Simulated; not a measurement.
# Monolayer Zr2CCl2 (M2XT2-fcc type, a generated structure): simulated STM

Aim: relax monolayer Zr2CCl2 (M2XT2-fcc type, a generated structure), then simulate its STM images at several biases.

Method: DFT PBE+D3(BJ), scalar-relativistic, plane waves, PAW.

## 1. The starting structure

Symmetry: P-3m1, No. 164, trigonal system. Conventional cell: a = 3.316 Å, b = 3.316 Å, c = 24.281 Å, α = 90.00°, β = 90.00°, γ = 120.00°. Around Zr (site symmetry 3m) lie 3 C at 2.33 Å and 3 Cl at 2.63 Å. C (site symmetry -3m) has 6 Zr at 2.33 Å as nearest neighbours. Cl (site symmetry 3m) has 3 Zr at 2.63 Å as nearest neighbours.

As a file:

```
CELL_PARAMETERS angstrom
3.31570 0.00000 0.00000
-1.65785 2.87148 0.00000
0.00000 0.00000 24.28084
ATOMIC_POSITIONS crystal
Zr 0.33333 0.66667 0.55506
Zr 0.66667 0.33333 0.44494
C 0.00000 0.00000 0.50000
Cl 0.66667 0.33333 0.62934
Cl 0.33333 0.66667 0.37066
```

Free-standing sheet.

## 2. Relaxing the sheet and its cell in the plane

Contents of input.yaml:

```yaml
crystal:
  lattice:
    - [3.3157, 0.0, 0.0]
    - [-1.65785, 2.87148043, 0.0]
    - [0.0, 0.0, 24.2808399429]
  atoms:
    - { symbol: Zr, position: [0.33333333, 0.66666667, 0.5550645099] }
    - { symbol: Zr, position: [0.66666667, 0.33333333, 0.4449354901] }
    - { symbol: C, position: [0.0, 0.0, 0.5] }
    - { symbol: Cl, position: [0.66666667, 0.33333333, 0.6293373697] }
    - { symbol: Cl, position: [0.33333333, 0.66666667, 0.3706626303] }
basis:
  ecutwfc: 420.0
  fft_grid_basis: typed
kpoints:
  mp_grid: { grid: [12, 12, 1] }
hamiltonian:
  xc: pbe
  dispersion: d3bj
  pseudopotentials: { kind: paw }
scf:
  occupations: { method: gaussian, width: 0.05 }
output:
  forces: true
  eigenvalues: true
  stress: true
efield:
  axis: 3
  dipole_correction: true
  ramp_width: 0.04
relax:
  adjacent_minimum: "off"
  f_tol: 0.02
  max_steps: 60
  cell: { fix: [c, alpha, beta], stress_tol: 0.05 }
```

The run is started by

```
$ dft run input.yaml --threads 1 --pin off --max-ram 2211MiB --backend cpu --events-out ev --progress --plain --runs-dir out
```

Log:

```text
Warning: RAYON_NUM_THREADS=1 ignored (pool sized by the plan → 1); use --threads N
Engine: dft, aarch64-unknown-linux-gnu
Pseudopotentials: kind: paw
Pseudopotential: Zr, paw, valence charge 12, recommended cutoff 420 eV (normal), Zr.paw
Pseudopotential: C, paw, valence charge 4, recommended cutoff 420 eV (normal), C.paw
Pseudopotential: Cl, paw, valence charge 7, recommended cutoff 420 eV (normal), Cl.paw
Functional definition: PBE
  parameter kappa = 0.804
  parameter beta = 0.06672455060314922
  exchange = pbe_x(kappa = kappa, mu = beta*pi^2/3)
  correlation = pbe_c(beta = beta)
Crystal: 5 atoms, lattice volume = 231.177 Å³
Basis set: ecut = 420 eV, 4569 PW (Γ), exchange–correlation on 48×48×360 points (8 copies of the dense FFT grid, shifted against one another)
Bands: 26, of which v1, the nominal top of the filled ones, is band 21 counted from 1 (20 counted from 0)
Symmetry: 6 space group operations
k-points: 19 of 144 (time reversal used)
Non-local potential: Zr, projectors of the file, l = 0: 3, l = 1: 2, l = 2: 2, l = 3: 2
Non-local potential: C, projectors of the file, l = 0: 2, l = 1: 2, l = 2: 1
Non-local potential: Cl, projectors of the file, l = 0: 2, l = 1: 2, l = 2: 2
PAW form: soft (Blöchl's): semilocal exchange-correlation on the pseudo side does not see the compensation charge
PAW one-centre angular grid: Zr, 590 points (default); XC on 64 Gauss nodes
PAW one-centre angular grid: C, 110 points (default); XC on 64 Gauss nodes
PAW one-centre angular grid: Cl, 110 points (default); XC on 64 Gauss nodes
Initial density: superposition of atomic densities (neutral atoms: chi_scale 0, normalization atom), corrected by the library's trained network
Initial wavefunctions: pseudopotential atomic-orbital guess
Functional: x = pbe(κ = 0.804, μ = 0.2195149727645171), c = pbe(β = 0.06672455060314922)
SCF iter   1: F=—  HF=-10786.308242 eV  |F-HF|=—  |Δ(HF+E_count)|=         —  Δρ=2.85e-3  dr2=1.33e-1  ethr=1.77e-3  p=0.000 e·Å  D=8.74e-15 V/Å  ΔV_dip=-0.00 eV  dr2_dipole=6.65e-8  V_vac-E_F(+/−)=4.70/4.70 eV  ⟨swp⟩=7.2  Hψ=2491  notcnv=0
efield: sawtooth ramp at fractional position 0.9800 (placed from the atoms, in the widest stretch of the axis that holds none; the zero of the levels goes with the place), width 0.0400; the density the first Hamiltonian is built on has a dipole p = 0.000 e·Å; the dipole correction subtracts the counter field D = 8.74e-15 V/Å, which shifts the + side's vacuum level by -0.00 eV against the − side's; the planar-averaged density in the ramp window peaks in size at 9.7e-6 e/Å³
preconditioner: auto → LDOS  [insulator: Δε(μ)=0.143 eV  Ē_g=8.897 eV  σ=0.050 eV  W_gap=0.68  n_scr=14 (ndim 8)  ℏωp=12.5 eV  f_vac=0.609  D(μ)=1.83/eV (n_scr^D=8)  ε∞_Penn≈3.0  β→1.0]
SCF iter   2: F=—  HF=-10786.292228 eV  |F-HF|=—  |Δ(HF+E_count)|=   1.60e-2  Δρ=2.15e-3  dr2=1.60e-2  ethr=3.18e-4  p=0.000 e·Å  D=1.23e-5 V/Å  ΔV_dip=-0.00 eV  dr2_dipole=3.28e-8  V_vac-E_F(+/−)=3.94/3.94 eV  ⟨swp⟩=2.9  Hψ=956  notcnv=0  defer=15
SCF iter   3: F=—  HF=-10786.288884 eV  |F-HF|=—  |Δ(HF+E_count)|=   3.34e-3  Δρ=7.20e-4  dr2=2.51e-3  ethr=3.82e-5  p=-0.000 e·Å  D=-3.21e-6 V/Å  ΔV_dip=0.00 eV  dr2_dipole=3.50e-9  V_vac-E_F(+/−)=4.11/4.11 eV  ⟨swp⟩=2.0  Hψ=788  notcnv=0  defer=15
SCF iter   4: F=—  HF=-10786.288397 eV  |F-HF|=—  |Δ(HF+E_count)|=   4.87e-4  Δρ=1.62e-4  dr2=1.37e-4  ethr=5.98e-6  p=-0.000 e·Å  D=-7.89e-7 V/Å  ΔV_dip=0.00 eV  dr2_dipole=3.50e-10  V_vac-E_F(+/−)=4.06/4.06 eV  ⟨swp⟩=2.1  Hψ=689  notcnv=0  defer=15
SCF iter   5: F=—  HF=-10786.288382 eV  |F-HF|=—  |Δ(HF+E_count)|=   1.54e-5  Δρ=5.83e-5  dr2=9.18e-6  ethr=3.27e-7  p=-0.000 e·Å  D=-1.14e-6 V/Å  ΔV_dip=0.00 eV  dr2_dipole=1.53e-10  V_vac-E_F(+/−)=4.05/4.05 eV  ⟨swp⟩=2.6  Hψ=924  notcnv=0  defer=15
SCF iter   6: F=—  HF=-10786.288560 eV  |F-HF|=—  |Δ(HF+E_count)|=   1.78e-4  Δρ=1.57e-5  dr2=3.93e-7  ethr=2.19e-8  p=-0.000 e·Å  D=-3.18e-7 V/Å  ΔV_dip=0.00 eV  dr2_dipole=2.37e-11  V_vac-E_F(+/−)=4.05/4.05 eV  ⟨swp⟩=2.2  Hψ=749  notcnv=0  defer=15
iter 7 did not close the SCF: its close was put off until two iterations running show no level that it waits for move by more than its bar (scf_convergence_deferred on its scf_iter line)
SCF iter   7: F=-10786.288560 eV  HF=-10786.288560 eV  |F-HF|=5.19e-8  |Δ(HF+E_count)|=   6.97e-7  Δρ=3.72e-6  dr2=1.95e-8  ethr=2.38e-10  p=0.000 e·Å  D=1.41e-8 V/Å  ΔV_dip=-0.00 eV  dr2_dipole=1.04e-13  V_vac-E_F(+/−)=4.05/4.05 eV  ⟨swp⟩=11.1  Hψ=2583  notcnv=0
iter 8 did not close the SCF: its close was put off until two iterations running show no level that it waits for move by more than its bar (scf_convergence_deferred on its scf_iter line)
SCF iter   8: F=-10786.288560 eV  HF=-10786.288560 eV  |F-HF|=5.99e-9  |Δ(HF+E_count)|=   5.06e-8  Δρ=8.59e-7  dr2=1.25e-9  ethr=4.65e-11  p=0.000 e·Å  D=5.10e-9 V/Å  ΔV_dip=-0.00 eV  dr2_dipole=9.29e-14  V_vac-E_F(+/−)=4.05/4.05 eV  ⟨swp⟩=2.2  Hψ=1704  notcnv=0
SCF iter   9: F=-10786.288560 eV  HF=-10786.288560 eV  |F-HF|=1.11e-9  |Δ(HF+E_count)|=   5.29e-9  Δρ=1.84e-7  dr2=5.32e-11  ethr=2.97e-12  p=-0.000 e·Å  D=-2.30e-8 V/Å  ΔV_dip=0.00 eV  dr2_dipole=1.83e-14  V_vac-E_F(+/−)=4.05/4.05 eV  ⟨swp⟩=1.1  Hψ=1411  notcnv=0
SCF 1 converged in 9 iterations: F = -10786.288560 eV  dr2 = 5.32e-11
relax step   1: F+E_penalty+E_count = -10786.28856045 eV  Δ(F+E_penalty+E_count) = +0.000e0 eV  max|allowed force component| = 1.980e0 eV/Å  Δτ_max = 0.0000 Å  P = -0.360 GPa  Ω = 231.177 Å³  fix = [c, alpha, beta]  reactions: c -3.000 GPa  (9 SCF iters, dr2 threshold 1.00e-7 eV, accepted)
[... 19 lines left out ...]
relax step   2: F+E_penalty+E_count = -10786.43408776 eV  Δ(F+E_penalty+E_count) = -1.455e-1 eV  max|allowed force component| = 2.229e0 eV/Å  Δτ_max = 0.1945 Å  P = +1.617 GPa  Ω = 238.395 Å³  energy of the carried Pulay correction = -1.170e-3 eV  fix = [c, alpha, beta]  reactions: c +1.137 GPa  (9 SCF iters, dr2 threshold 5.00e-7 eV, accepted)
[... 13 lines left out ...]
relax step   3: F+E_penalty+E_count = -10786.59533799 eV  Δ(F+E_penalty+E_count) = -1.613e-1 eV  max|allowed force component| = 4.013e-1 eV/Å  Δτ_max = 0.0686 Å  P = +0.031 GPa  Ω = 243.332 Å³  energy of the carried Pulay correction = -1.949e-3 eV  fix = [c, alpha, beta]  reactions: c -0.181 GPa  (7 SCF iters, dr2 threshold 5.00e-7 eV, accepted)
[... 12 lines left out ...]
relax step   4: F+E_penalty+E_count = -10786.60107014 eV  Δ(F+E_penalty+E_count) = -5.732e-3 eV  max|allowed force component| = 3.460e-2 eV/Å  Δτ_max = 0.0154 Å  P = +0.049 GPa  Ω = 244.521 Å³  energy of the carried Pulay correction = -2.134e-3 eV  fix = [c, alpha, beta]  reactions: c +0.090 GPa  (6 SCF iters, dr2 threshold 5.00e-7 eV, accepted)
[... 10 lines left out ...]
relax step   5: F+E_penalty+E_count = -10786.60119567 eV  Δ(F+E_penalty+E_count) = -1.255e-4 eV  max|allowed force component| = 1.028e-2 eV/Å  Δτ_max = 0.0061 Å  P = -0.034 GPa  Ω = 244.544 Å³  energy of the carried Pulay correction = -2.138e-3 eV  fix = [c, alpha, beta]  reactions: c -0.052 GPa  (5 SCF iters, dr2 threshold 7.48e-8 eV, accepted)
[... 12 lines left out ...]
relax step   6: F+E_penalty+E_count = -10786.60399775 eV  Δ(F+E_penalty+E_count) = -2.802e-3 eV  max|allowed force component| = 1.053e-2 eV/Å  Δτ_max = 0.0000 Å  P = -0.021 GPa  Ω = 244.544 Å³  fix = [c, alpha, beta]  reactions: c -0.045 GPa  stress off target by 8.89e-3 GPa on what of the cell is left free  SCF on the basis re-selected at this cell (its energy is not comparable with the rows above)  (7 SCF iters)
basis re-selected at this cell: Δ(F+E_penalty+E_count) = -2.802e-3 eV, ΔP = +0.013 GPa vs the last step (what re-selecting the basis moved, of the pressure what is left beyond the Pulay correction that the steps carried, after the strain that the cell walked since its last selection, with what the two solves' SCF thresholds leave and, on support functions, any second-order correction that the steps lacked; it is no measure of the basis error at this ecutwfc). This SCF's stress stands 8.89e-3 GPa from its target on what of the cell is left free (relax.cell.stress_tol is 5.00e-2 GPa) and its largest allowed force component is 1.05e-2 eV/Å (relax.f_tol is 2.00e-2 eV/Å): within both
SCF converged after 7 iterations
Free energy (F): -10786.603998 eV
Harris-Foulkes:  -10786.603998 eV  (|F-HF|=1.24e-10)
Internal energy: -10786.602484 eV  (E = F + TS)
E sigma→0 (E₀):  -10786.603241 eV
Entropy (-TS):   -0.001513 eV (-0.303 meV/atom)
Fermi energy:    1.440958 eV
Dipole field:    D = 0.000000 V/Å  (p = 0.000000 e·Å, saw-weighted, corrected)
Work function:   Φ+ = 4.2805 eV   Φ− = 4.2805 eV
Levels:          The Fermi level and band energies are counted from a zero that moves with the ramp; work functions are not
--- Per-component energies (eV) ---
  E_band       = -640.052280
  E_kinetic    = 1082.296333
  E_local      = -34361.913217  (includes V_loc(G=0)·N_el)
  E_nonlocal   = 240.978614
  E_hartree    = 16624.284183
  E_xc         = -589.381988
  E_vxc        = -690.581960  (∫ρ·V_xc dr)
  E_paw        = -7324.605175  (= ΣΔE_a)
  E_vpaw       = -159.400679  (= ΣTr[D̂ρ^β])
  E_aug_tail   = 0.000236  (compensation charges beyond the density's cutoff)
  E_efield     = 0.000000  (sawtooth field / dipole correction)
  E_vefield    = 0.000000  (∫n·V_field dr)
  E_ewald      = 13543.174534
  E_disp       = -1.436005  (pairwise vdW)
  E_smearing   = -0.001513  (= −TS)
  E_closure    = 0.000000  (closes the sum)
  Σ components = -10786.603998   (vs F -10786.603998, Δ=0.00e0)
--- Forces (eV/Å), atoms counted from 1 ---
  atom   1  Zr     0.00000000     0.00000000     0.00014697
  atom   2  Zr     0.00000000    -0.00000000    -0.00014597
  atom   3  C      0.00000000    -0.00000000    -0.00000017
  atom   4  Cl    -0.00000000    -0.00000000    -0.01052959
  atom   5  Cl     0.00000000     0.00000000     0.01052895
  max |Σ_I F_I| component: 1.82e-7 eV/Å
--- Stress (GPa, compression-positive) ---
       -0.008893       0.000000       0.000000
        0.000000      -0.008893      -0.000000
        0.000000      -0.000000      -0.045048
  P = ⅓ Tr σ = -0.0209 GPa (-0.209 kbar)
--- Band table (eV; the first three rows and the last of 19) ---
  k-point 0: bands = ["-47.8715", "-47.7618", "-26.3653", "-25.7336", "-25.7146", "-25.7146", "-25.6112", "-25.6112", "-15.7855", "-15.7277", "-9.3783", "-5.1726", "-4.0549", "-3.0735", "-3.0735", "-2.5682", "-2.5682", "-2.2304", "-1.2412", "-1.2412", "1.4605", "1.4605", "1.9356", "3.6525", "3.6525", "3.6599"]
[... 3 lines left out ...]
--- Relaxed structure (5 steps of the walk, 5 accepted, 1 SCFs on fresh bases) ---
  F+E_penalty+E_count = -10786.60399775 eV   max|allowed force component| = 1.053e-2 eV/Å   (the final SCF, on the basis selected at the relaxed cell)
  cell:  # Å, volume = 244.5443 Å³
    - [3.4102138646158395, 3.4977156498027296e-18, 8.04525808819009e-84]
    - [-1.7051069323079198, 2.953331839095223, -1.380948219534196e-83]
    - [5.891534939344301e-83, -8.275627177272458e-83, 24.2808399429]
  atoms:
    - { symbol: Zr, position: [0.33333333333333326, 0.6666666666666665, 0.5492805988718547] }
    - { symbol: Zr, position: [0.6666666666666665, 0.33333333333333326, 0.4507193995202985] }
    - { symbol: C, position: [2.21138929002461e-25, -1.6045523678178668e-30, 0.5000000002719996] }
    - { symbol: Cl, position: [0.6666666666666665, 0.33333333333333326, 0.6230893516427208] }
    - { symbol: Cl, position: [0.33333333333333326, 0.6666666666666665, 0.3769106496931259] }
```

It took 100 s on 1 thread of Arm Neoverse V1, shared host; peak memory 0.47 GiB.

Step by step:

| step | E - E(step 1) (eV/cell) | largest force component (eV/Å) |
| --- | --- | --- |
| 1 | 0.0000 | 1.9802 |
| 2 | -0.1455 | 2.2286 |
| 3 | -0.3068 | 0.4013 |
| 4 | -0.3125 | 0.0346 |
| 5 | -0.3126 | 0.0103 |
| 6 | -0.3154 | 0.0105 |

Step 1 is the start. Step 6 repeats the geometry before it on a plane-wave basis chosen anew for that cell, so its energy need not be comparable with the rows above.

|  | before | after | change |
| --- | --- | --- | --- |
| a (Å) | 3.316 | 3.410 | +2.9 % |
| b (Å) | 3.316 | 3.410 | +2.9 % |
| γ (°) | 120.00 | 120.00 | -0.0 % |
| thickness between outer atoms (Å) | 6.281 | 5.977 | -4.8 % |

A dipole layer in the vacuum cancels the field that periodic copies would set up if the slab's two faces differ.

This gives work function 4.28 eV.

## 3. The cell for the images

Clean surface before relaxation. Its planes from the bottom up:

```csv
plane,atoms per cell,height over the lowest (Å)
1,Cl,0.00
2,Zr,1.79
3,C,2.99
4,Zr,4.19
5,Cl,5.98
```

(Part 1 of 2 ends here.)
